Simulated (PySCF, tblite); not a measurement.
# C7H7 radical: changes of charge, EPR parameters, electronic excitations, NMR shifts

Aim: compute the changes of charge, EPR parameters, electronic excitations, NMR shifts of C7H7 radical (`[CH2]c1ccccc1`).

Programs: tblite 0.8.0 and PySCF 2.14.0, with routines of our own; each step states its level. All values are computed. Atoms count from 0.

### 1 The system as given

14 atoms, charge 0, multiplicity 2; geometry from: start built from the parent or by distance geometry.

### 2 Optimising the geometry with GFN2-xTB

The job: settings as JSON, then the geometry in Å.

```
{"job": {"kind": "relax", "xc": "GFN2-xTB", "basis": "xTB"}, "charge": 0, "multiplicity": 2}
C      2.360000    -0.305300     0.006400
C      0.861000    -0.138000    -0.023000
C      0.297600     1.090900    -0.015000
C     -1.086800     1.293400    -0.050100
C     -1.886400     0.151600    -0.010700
C     -1.313000    -1.097700    -0.012600
C      0.064900    -1.278500    -0.003500
H      2.874900     0.092200    -0.858200
H      2.801700    -0.070900     0.990600
H      0.969600     1.947400    -0.017900
H     -1.503200     2.291000    -0.050700
H     -2.966700     0.273300    -0.030900
H     -1.995300    -1.957500     0.018000
H      0.520200    -2.292700     0.013200
```

The run is started by

```console
OMP_NUM_THREADS=1 python redox_run.py task.json out
```

This one command runs all jobs of the session in turn.

What it wrote:

```text
step      E/eV     max force
  0    -501.71420    3.017
  1    -501.84539    1.400
  2    -501.88834    0.655
  3    -501.91766    0.429
  4    -501.92957    0.428
  5    -501.93845    0.259
  6    -501.94382    0.218
  7    -501.94990    0.207
  8    -501.95530    0.223
  9    -501.96097    0.232
 10    -501.96794    0.232
 11    -501.97920    0.329
 12    -501.99625    0.377
 13    -502.01697    0.431
 14    -502.03908    0.406
 15    -502.05787    0.902
 16    -502.08084    0.838
 17    -502.12371    0.689
 18    -502.21844    1.673
 19    -502.26396    0.838
 20    -502.33561    1.108
 21    -502.39070    0.854
 22    -502.42775    0.606
 23    -502.48721    0.916
 24    -502.52386    1.108
 25    -502.58206    0.674
 26    -502.64478    0.850
 27    -502.68319    0.458
 28    -502.70447    0.576
 29    -502.72842    0.373
 30    -502.74022    0.563
 31    -502.75268    0.348
 32    -502.76059    0.239
 33    -502.76659    0.232
 34    -502.77152    0.156
 35    -502.77479    0.224
 36    -502.77696    0.109
 37    -502.77801    0.095
 38    -502.77919    0.097
 39    -502.78062    0.084
 40    -502.78178    0.090
 41    -502.78255    0.072
 42    -502.78309    0.053
 43    -502.78354    0.046
 44    -502.78388    0.034
 45    -502.78408    0.034
 46    -502.78421    0.028
 47    -502.78431    0.018
 48    -502.78439    0.026
 49    -502.78444    0.028
 50    -502.78451    0.024
 51    -502.78459    0.025
 52    -502.78469    0.028
 53    -502.78478    0.027
 54    -502.78486    0.024
 55    -502.78494    0.023
 56    -502.78503    0.022
 57    -502.78510    0.020
 58    -502.78516    0.023
 59    -502.78521    0.021
 60    -502.78526    0.013
 61    -502.78529    0.010
 62    -502.78530    0.010
 63    -502.78531    0.011
 64    -502.78533    0.012
 65    -502.78535    0.012
 66    -502.78537    0.009
```

Along the way: (not every step is listed)

```tsv
step	energy from step 0 (eV)	largest force (eV/Å)
0	0.0000	3.0175
1	-0.1312	1.4004
2	-0.1741	0.6555
3	-0.2035	0.4288
4	-0.2154	0.4278
5	-0.2242	0.2595
6	-0.2296	0.2182
7	-0.2357	0.2066
8	-0.2411	0.2229
13	-0.3028	0.4305
18	-0.5042	1.6727
23	-0.7730	0.9164
28	-0.9903	0.5762
33	-1.0524	0.2322
38	-1.0650	0.0973
43	-1.0693	0.0461
48	-1.0702	0.0264
53	-1.0706	0.0266
58	-1.0710	0.0229
61	-1.0711	0.0103
62	-1.0711	0.0105
63	-1.0711	0.0111
64	-1.0711	0.0124
65	-1.0711	0.0123
66	-1.0712	0.0086
```

Distances of close pairs at the start and the end, largest changes first:

```tsv
bond	before (Å)	after (Å)	change (Å)
C0–C1	1.509	1.379	-0.130
C1–C2	1.352	1.424	+0.072
C1–C6	1.391	1.424	+0.033
C6–H13	1.112	1.080	-0.031
C0–H8	1.104	1.075	-0.029
C2–C3	1.400	1.371	-0.028
C5–C6	1.390	1.371	-0.019
C4–C5	1.375	1.393	+0.018
```

The next job starts from the end point, and lists it.

### 3 Harmonic vibrations with GFN2-xTB

The job: settings as JSON, then the geometry in Å.

```
{"job": {"kind": "ir", "xc": "GFN2-xTB", "basis": "xTB"}, "charge": 0, "multiplicity": 2}
C      2.291807    -0.184386     0.015615
C      0.917644    -0.073383     0.005586
C      0.274889     1.189620    -0.130825
C     -1.092753     1.289240    -0.143205
C     -1.886884     0.151553    -0.019331
C     -1.286389    -1.097889     0.117108
C      0.079552    -1.217560     0.129423
H      2.922681     0.680841    -0.077106
H      2.772771    -1.140459     0.114949
H      0.890367     2.072477    -0.225659
H     -1.561815     2.257173    -0.249861
H     -2.962779     0.237704    -0.029719
H     -1.904976    -1.978719     0.214843
H      0.544529    -2.187159     0.233850
```

What it wrote:

```text
mode    cm-1     km/mol
  1     174.4      0.28
  2     348.5      0.00
  3     355.4      0.36
  4     436.3      2.78
  5     501.8      0.07
  6     519.9      0.00
  7     584.5      0.02
  8     640.0      4.13
  9     730.8      3.19
 10     755.8     51.25
 11     837.4      0.05
 12     841.0      0.19
 13     868.9      0.81
 14     921.3      0.10
 15     921.7      0.02
 16     948.1      0.05
 17     964.5      0.13
 18    1070.0      0.08
 19    1123.9      0.08
 20    1178.4      0.00
 21    1189.8      0.05
 22    1282.0      0.03
 23    1324.1      0.02
 24    1342.2      0.03
 25    1425.4      0.01
 26    1427.7      0.08
 27    1482.8      0.96
 28    1525.2      0.00
 29    1569.3      0.20
 30    3068.7     13.50
 31    3069.5      9.16
 32    3081.0     15.89
 33    3082.1    108.56
 34    3094.6     44.37
 35    3118.9      9.55
 36    3154.1     31.47
ZPE 292.847  H(298)-E 310.789  G(298)-E 216.194 kJ/mol  S 317.27 J/(mol K)
```

The strongest bands and the atoms that carry them (share of the mass-weighted mode):

```tsv
cm⁻¹	km/mol	atoms
756	51.2	H8 27 %, H7 27 %, C0 22 %
3069	13.5	H10 62 %, H9 24 %
3070	9.2	H12 59 %, H13 28 %
3081	15.9	H9 41 %, H13 25 %, H11 16 %
3082	108.6	H13 37 %, H9 23 %, H12 19 %, H10 13 %
3095	44.4	H11 68 %
3119	9.6	H8 48 %, H7 48 %
3154	31.5	H7 45 %, H8 45 %, C0 10 %
```

### 4 Optimising the geometry at PBE0-D3(BJ)/def2-SVP

The job, as its differences from that of step 3:

```diff
@@ -1,2 +1,2 @@
-{"job": {"kind": "ir", "xc": "GFN2-xTB", "basis": "xTB"}, "charge": 0, "multiplicity": 2}
+{"job": {"xc": "PBE0", "basis": "def2-SVP", "d3": "d3bj", "grid": 1, "kind": "geom"}, "charge": 0, "multiplicity": 2}
 C      2.291807    -0.184386     0.015615
```

What it wrote:

```text
step   0  E = -270.40433276  max force = 0.018448
step   1  E = -270.40632791  max force = 0.002283
step   2  E = -270.40633949  max force = 0.000146
optimisation converged
```

It took 35 s on 1 thread of Arm Neoverse V1, shared host; peak memory 0.57 GiB.

Along the way:

```tsv
step	energy from step 0 (eV)	largest force component (eV/Å)
0	0.0000	0.9486
1	-0.0543	0.1174
2	-0.0546	0.0075
```

Distances of close pairs at the start and the end, largest changes first:

```tsv
bond	before (Å)	after (Å)	change (Å)
C0–C1	1.379	1.408	+0.029
C0–H7	1.075	1.092	+0.017
C0–H8	1.075	1.092	+0.017
C5–C6	1.371	1.385	+0.014
C2–C3	1.371	1.385	+0.014
C4–H11	1.079	1.092	+0.013
C2–H9	1.080	1.093	+0.013
C6–H13	1.080	1.093	+0.013
```

The final coordinates are the input of the step that follows.

```tsv
at the end point	value
point group (found at 0.08 Å tolerance)	C2v
rotational constants (GHz, main isotopes)	5.541, 2.701, 1.816
dipole moment (D)	0.05
⟨S²⟩	0.796
```

### 5 Single point (C₇H₇ radical): wB97X-D3(BJ)/ma-def2-TZVP

Geometry: PBE0-D3(BJ)/def2-SVP.

The job: settings as JSON, then the geometry in Å.

```
{"job": {"kind": "sp", "xc": "wB97X", "basis": "ma-def2-TZVP", "d3": "d3bj", "grid": 2}, "charge": 0, "multiplicity": 2}
C      2.319475    -0.186836     0.015953
C      0.916560    -0.073766     0.004189
C      0.276322     1.190124    -0.134852
C     -1.104662     1.295480    -0.145387
C     -1.904706     0.153201    -0.018287
C     -1.299585    -1.102160     0.119453
C      0.080427    -1.218931     0.131118
H      2.954402     0.696139    -0.080892
H      2.802926    -1.160097     0.121797
H      0.895261     2.085686    -0.234013
H     -1.572232     2.277330    -0.253334
H     -2.993343     0.240726    -0.026991
H     -1.919741    -1.996548     0.218284
H      0.546676    -2.201741     0.238842
```

What it wrote:

```text
coarse grid: 11944 points
cycle   1  E = -271.1342535492  dE =  1.403e+00  |g| = 1.736e-01  |ddm| = 2.523e+00
cycle   2  E = -271.1573836711  dE = -2.313e-02  |g| = 6.265e-02  |ddm| = 3.539e-01
cycle   3  E = -271.1604859756  dE = -3.102e-03  |g| = 3.580e-02  |ddm| = 1.220e-01
cycle   4  E = -271.1617143496  dE = -1.228e-03  |g| = 1.249e-02  |ddm| = 5.440e-02
cycle   5  E = -271.1620951809  dE = -3.808e-04  |g| = 8.600e-03  |ddm| = 2.299e-02
cycle   6  E = -271.1623209386  dE = -2.258e-04  |g| = 3.172e-03  |ddm| = 2.308e-02
cycle   7  E = -271.1623579000  dE = -3.696e-05  |g| = 1.772e-03  |ddm| = 1.041e-02
cycle   8  E = -271.1623639963  dE = -6.096e-06  |g| = 9.585e-04  |ddm| = 3.090e-03
final grid: 116064 points
cycle   9  E = -271.1396878792  dE = -5.241e-05  |g| = 1.962e-03  |ddm| = 7.609e-02
cycle  10  E = -271.1396913951  dE = -3.516e-06  |g| = 1.214e-03  |ddm| = 7.180e-03
cycle  11  E = -271.1396928755  dE = -1.480e-06  |g| = 6.146e-04  |ddm| = 1.598e-03
cycle  12  E = -271.1396940989  dE = -1.223e-06  |g| = 4.257e-04  |ddm| = 1.346e-03
cycle  13  E = -271.1396949617  dE = -8.628e-07  |g| = 2.865e-04  |ddm| = 1.235e-03
cycle  14  E = -271.1396954967  dE = -5.350e-07  |g| = 8.823e-05  |ddm| = 1.613e-03
cycle  15  E = -271.1396955210  dE = -2.432e-08  |g| = 3.923e-05  |ddm| = 3.134e-04
cycle  16  E = -271.1396955251  dE = -4.115e-09  |g| = 1.699e-05  |ddm| = 1.224e-04
converged SCF energy = -271.1396955251
```

It took 60 s on 1 thread of Arm Neoverse V1, shared host; peak memory 1.1 GiB.

### 6 Single point (C₇H₇+): wB97X-D3(BJ)/ma-def2-TZVP

Geometry: PBE0-D3(BJ)/def2-SVP, that of another charge or spin state.

The job, as its differences from that of step 5:

```diff
@@ -1,2 +1,2 @@
-{"job": {"kind": "sp", "xc": "wB97X", "basis": "ma-def2-TZVP", "d3": "d3bj", "grid": 2}, "charge": 0, "multiplicity": 2}
+{"job": {"kind": "sp", "xc": "wB97X", "basis": "ma-def2-TZVP", "d3": "d3bj", "grid": 2}, "charge": 1, "multiplicity": 1}
 C      2.319475    -0.186836     0.015953
```

What it wrote:

```text
coarse grid: 11944 points
cycle   1  E = -270.8490316020  dE =  1.689e+00  |g| = 3.401e-01  |ddm| = 3.542e+00
cycle   2  E = -270.8798840954  dE = -3.085e-02  |g| = 2.311e-01  |ddm| = 6.495e-01
cycle   3  E = -270.8928011029  dE = -1.292e-02  |g| = 6.428e-02  |ddm| = 2.914e-01
cycle   4  E = -270.8939247529  dE = -1.124e-03  |g| = 2.813e-02  |ddm| = 1.364e-01
cycle   5  E = -270.8941391175  dE = -2.144e-04  |g| = 4.218e-03  |ddm| = 3.816e-02
cycle   6  E = -270.8941480692  dE = -8.952e-06  |g| = 2.274e-03  |ddm| = 1.085e-02
final grid: 116064 points
cycle   7  E = -270.8709914205  dE = -5.153e-05  |g| = 3.253e-03  |ddm| = 1.006e-01
cycle   8  E = -270.8709931478  dE = -1.727e-06  |g| = 2.348e-03  |ddm| = 8.491e-03
cycle   9  E = -270.8709944776  dE = -1.330e-06  |g| = 5.473e-04  |ddm| = 2.208e-03
cycle  10  E = -270.8709945849  dE = -1.073e-07  |g| = 2.360e-04  |ddm| = 8.962e-04
cycle  11  E = -270.8709946150  dE = -3.009e-08  |g| = 7.707e-05  |ddm| = 3.824e-04
cycle  12  E = -270.8709946213  dE = -6.317e-09  |g| = 3.824e-05  |ddm| = 2.028e-04
converged SCF energy = -270.8709946213
```

Wall time 22 s (1 thread of Arm Neoverse V1, shared host); peak memory 1.2 GiB.

### 7 Optimising the geometry with GFN2-xTB

This step treats C7H7+, `[CH2+]c1ccccc1`.

The job: settings as JSON, then the geometry in Å.

```
{"job": {"kind": "relax", "xc": "GFN2-xTB", "basis": "xTB"}, "charge": 1, "multiplicity": 1}
C      2.335700    -0.193000     0.010700
C      0.905800    -0.065100    -0.018800
C      0.293800     1.182500    -0.131700
C     -1.107200     1.310100    -0.166000
C     -1.907900     0.149400    -0.006900
C     -1.310600    -1.103900     0.110700
C      0.080800    -1.213100     0.120100
H      2.965800     0.705200    -0.075900
H      2.811900    -1.166900     0.120600
H      0.885900     2.083000    -0.228700
H     -1.579100     2.273400    -0.260200
H     -3.001800     0.234000    -0.027100
H     -1.930900    -1.994200     0.234900
H      0.554100    -2.203700     0.230000
```

What it wrote:

```text
step      E/eV     max force
  0    -490.62044    3.288
  1    -490.77691    1.384
  2    -490.81550    0.430
  3    -490.83136    0.471
  4    -490.84414    0.265
  5    -490.84740    0.152
  6    -490.84990    0.129
  7    -490.85197    0.138
  8    -490.85354    0.118
  9    -490.85414    0.047
 10    -490.85438    0.038
 11    -490.85451    0.036
 12    -490.85461    0.025
 13    -490.85467    0.018
 14    -490.85471    0.014
 15    -490.85474    0.011
 16    -490.85475    0.010
 17    -490.85476    0.009
```

Step by step:

```tsv
step	energy from step 0 (eV)	largest force (eV/Å)
0	0.0000	3.2882
1	-0.1565	1.3841
2	-0.1951	0.4297
3	-0.2109	0.4705
4	-0.2237	0.2651
5	-0.2270	0.1523
6	-0.2295	0.1288
7	-0.2315	0.1378
8	-0.2331	0.1180
9	-0.2337	0.0474
10	-0.2339	0.0382
11	-0.2341	0.0364
12	-0.2342	0.0254
13	-0.2342	0.0180
14	-0.2343	0.0142
15	-0.2343	0.0112
16	-0.2343	0.0100
17	-0.2343	0.0088
```

Close pairs (by a distance rule), those that changed most:

```tsv
bond	before (Å)	after (Å)	change (Å)
C0–C1	1.436	1.364	-0.072
C1–C2	1.394	1.439	+0.045
C2–C3	1.407	1.369	-0.038
C5–C6	1.396	1.369	-0.027
C6–H13	1.103	1.080	-0.023
C0–H7	1.101	1.081	-0.020
C1–C6	1.421	1.439	+0.018
C3–C4	1.419	1.401	-0.018
```

The final coordinates are the input of the step that follows.

### 8 Harmonic vibrations with GFN2-xTB

The job: settings as JSON, then the geometry in Å.

```
{"job": {"kind": "ir", "xc": "GFN2-xTB", "basis": "xTB"}, "charge": 1, "multiplicity": 1}
C      2.273024    -0.182564     0.011919
C      0.913769    -0.073529    -0.002511
C      0.278173     1.209889    -0.141550
C     -1.087669     1.304777    -0.151578
C     -1.870190     0.149968    -0.019071
C     -1.283657    -1.114855     0.120920
C      0.079841    -1.239026     0.126691
H      2.911101     0.685172    -0.078499
H      2.761923    -1.140968     0.115529
H      0.898723     2.088849    -0.237223
H     -1.568874     2.265095    -0.259063
H     -2.947970     0.236484    -0.025666
H     -1.912882    -1.986016     0.223507
H      0.551114    -2.205614     0.228143
```

What it wrote:

```text
mode    cm-1     km/mol
  1     133.7      6.28
  2     299.9      0.02
  3     352.8      0.94
  4     357.4      2.47
  5     501.4      2.55
  6     510.7      0.02
  7     573.8      0.48
  8     605.5     37.26
  9     755.8     16.36
 10     826.6      0.03
 11     829.0      0.78
 12     926.0      0.56
 13     926.6      0.83
 14     937.4      0.06
 15     941.7      4.72
 16     956.4     28.60
 17     958.9      4.91
 18    1049.0      3.60
 19    1110.4      7.39
 20    1166.8      1.25
 21    1175.5      9.37
 22    1249.1      1.91
 23    1311.9     74.92
 24    1351.6      0.60
 25    1383.8      0.22
 26    1431.0    107.13
 27    1493.4      0.65
 28    1536.5      9.37
 29    1589.3    187.11
 30    3069.4     40.06
 31    3084.6      3.48
 32    3089.5      1.23
 33    3091.0      5.90
 34    3105.2      1.17
 35    3107.3      4.26
 36    3107.4     11.59
ZPE 292.464  H(298)-E 310.883  G(298)-E 216.832 kJ/mol  S 315.45 J/(mol K)
```

Which atoms move in the most intense modes:

```tsv
cm⁻¹	km/mol	atoms
606	37.3	C1 24 %, H13 17 %, H9 17 %, H11 17 %
756	16.4	C1 18 %, H12 14 %, H10 14 %, H11 12 %
956	28.6	H7 34 %, H8 34 %, C0 25 %
1312	74.9	H7 25 %, H8 25 %
1431	107.1	C5 29 %, C3 29 %, C4 12 %, C2 12 %
1589	187.1	C6 19 %, C2 18 %, C1 18 %, C5 16 %
3069	40.1	H7 48 %, H8 48 %
3107	11.6	H7 36 %, H8 36 %, H10 12 %
```

### 9 Geometry optimisation at PBE0-D3(BJ)/def2-SVP

This step treats C₇H₇+, `[CH2+]c1ccccc1`.

The job, as its differences from that of step 8:

```diff
@@ -1,2 +1,2 @@
-{"job": {"kind": "ir", "xc": "GFN2-xTB", "basis": "xTB"}, "charge": 1, "multiplicity": 1}
+{"job": {"xc": "PBE0", "basis": "def2-SVP", "d3": "d3bj", "grid": 1, "kind": "geom"}, "charge": 1, "multiplicity": 1}
 C      2.273024    -0.182564     0.011919
```

What it wrote:

```text
step   0  E = -270.13950797  max force = 0.009634
step   1  E = -270.14066012  max force = 0.002898
step   2  E = -270.14067618  max force = 0.000154
step   3  E = -270.14067598  max force = 0.000029
optimisation converged
```

Wall time 27 s (1 thread of Arm Neoverse V1, shared host); peak memory 0.58 GiB.

Along the way:

```tsv
step	energy from step 0 (eV)	largest force component (eV/Å)
0	0.0000	0.4954
1	-0.0314	0.1490
2	-0.0318	0.0079
3	-0.0318	0.0015
```

Close pairs (by a distance rule), those that changed most:

```tsv
bond	before (Å)	after (Å)	change (Å)
C0–H7	1.081	1.095	+0.014
C0–H8	1.081	1.095	+0.014
C4–H11	1.081	1.094	+0.013
C6–H13	1.080	1.093	+0.013
C2–H9	1.080	1.093	+0.013
C3–H10	1.080	1.092	+0.012
C5–H12	1.080	1.092	+0.012
C4–C5	1.401	1.408	+0.007
```

The end geometry stands in the next job.

```tsv
at the end point	value
point group (found at 0.08 Å tolerance)	C2v
rotational constants (GHz, main isotopes)	5.349, 2.793, 1.835
```

### 10 Single point (C7H7 radical): wB97X-D3(BJ)/ma-def2-TZVP

Geometry: PBE0-D3(BJ)/def2-SVP, that of another charge or spin state.

The job: settings as JSON, then the geometry in Å.

```
{"job": {"kind": "sp", "xc": "wB97X", "basis": "ma-def2-TZVP", "d3": "d3bj", "grid": 2}, "charge": 0, "multiplicity": 2}
C      2.271284    -0.183890     0.006006
C      0.905596    -0.073411    -0.001844
C      0.282909     1.216709    -0.144763
C     -1.087995     1.317533    -0.150726
C     -1.864214     0.150590    -0.015614
C     -1.286834    -1.125877     0.125496
C      0.082411    -1.246659     0.133583
H      2.914451     0.696867    -0.094949
H      2.763188    -1.156543     0.113580
H      0.912626     2.104292    -0.246989
H     -1.576684     2.287634    -0.258008
H     -2.954883     0.238691    -0.020943
H     -1.926095    -2.004791     0.226789
H      0.560314    -2.223758     0.241443
```

What it wrote:

```text
coarse grid: 11944 points
cycle   1  E = -271.1317617732  dE =  1.425e+00  |g| = 1.763e-01  |ddm| = 2.457e+00
cycle   2  E = -271.1550550084  dE = -2.329e-02  |g| = 6.326e-02  |ddm| = 3.579e-01
cycle   3  E = -271.1582178135  dE = -3.163e-03  |g| = 3.242e-02  |ddm| = 1.220e-01
cycle   4  E = -271.1593777635  dE = -1.160e-03  |g| = 1.166e-02  |ddm| = 5.318e-02
cycle   5  E = -271.1598365204  dE = -4.588e-04  |g| = 7.619e-03  |ddm| = 2.768e-02
cycle   6  E = -271.1600099091  dE = -1.734e-04  |g| = 3.384e-03  |ddm| = 1.930e-02
cycle   7  E = -271.1600481573  dE = -3.825e-05  |g| = 1.372e-03  |ddm| = 1.094e-02
cycle   8  E = -271.1600530372  dE = -4.880e-06  |g| = 9.097e-04  |ddm| = 2.881e-03
final grid: 116064 points
cycle   9  E = -271.1375468742  dE = -5.146e-05  |g| = 1.938e-03  |ddm| = 7.729e-02
cycle  10  E = -271.1375498104  dE = -2.936e-06  |g| = 1.200e-03  |ddm| = 7.812e-03
cycle  11  E = -271.1375510414  dE = -1.231e-06  |g| = 5.433e-04  |ddm| = 1.593e-03
cycle  12  E = -271.1375518834  dE = -8.420e-07  |g| = 3.687e-04  |ddm| = 1.197e-03
cycle  13  E = -271.1375524213  dE = -5.379e-07  |g| = 2.479e-04  |ddm| = 9.084e-04
cycle  14  E = -271.1375528133  dE = -3.920e-07  |g| = 7.855e-05  |ddm| = 1.332e-03
cycle  15  E = -271.1375528336  dE = -2.036e-08  |g| = 3.433e-05  |ddm| = 2.856e-04
cycle  16  E = -271.1375528369  dE = -3.305e-09  |g| = 1.520e-05  |ddm| = 1.128e-04
converged SCF energy = -271.1375528369
```

It took 61 s on 1 thread of Arm Neoverse V1, shared host; peak memory 1.2 GiB.

(Continued in part 2 of 4.)
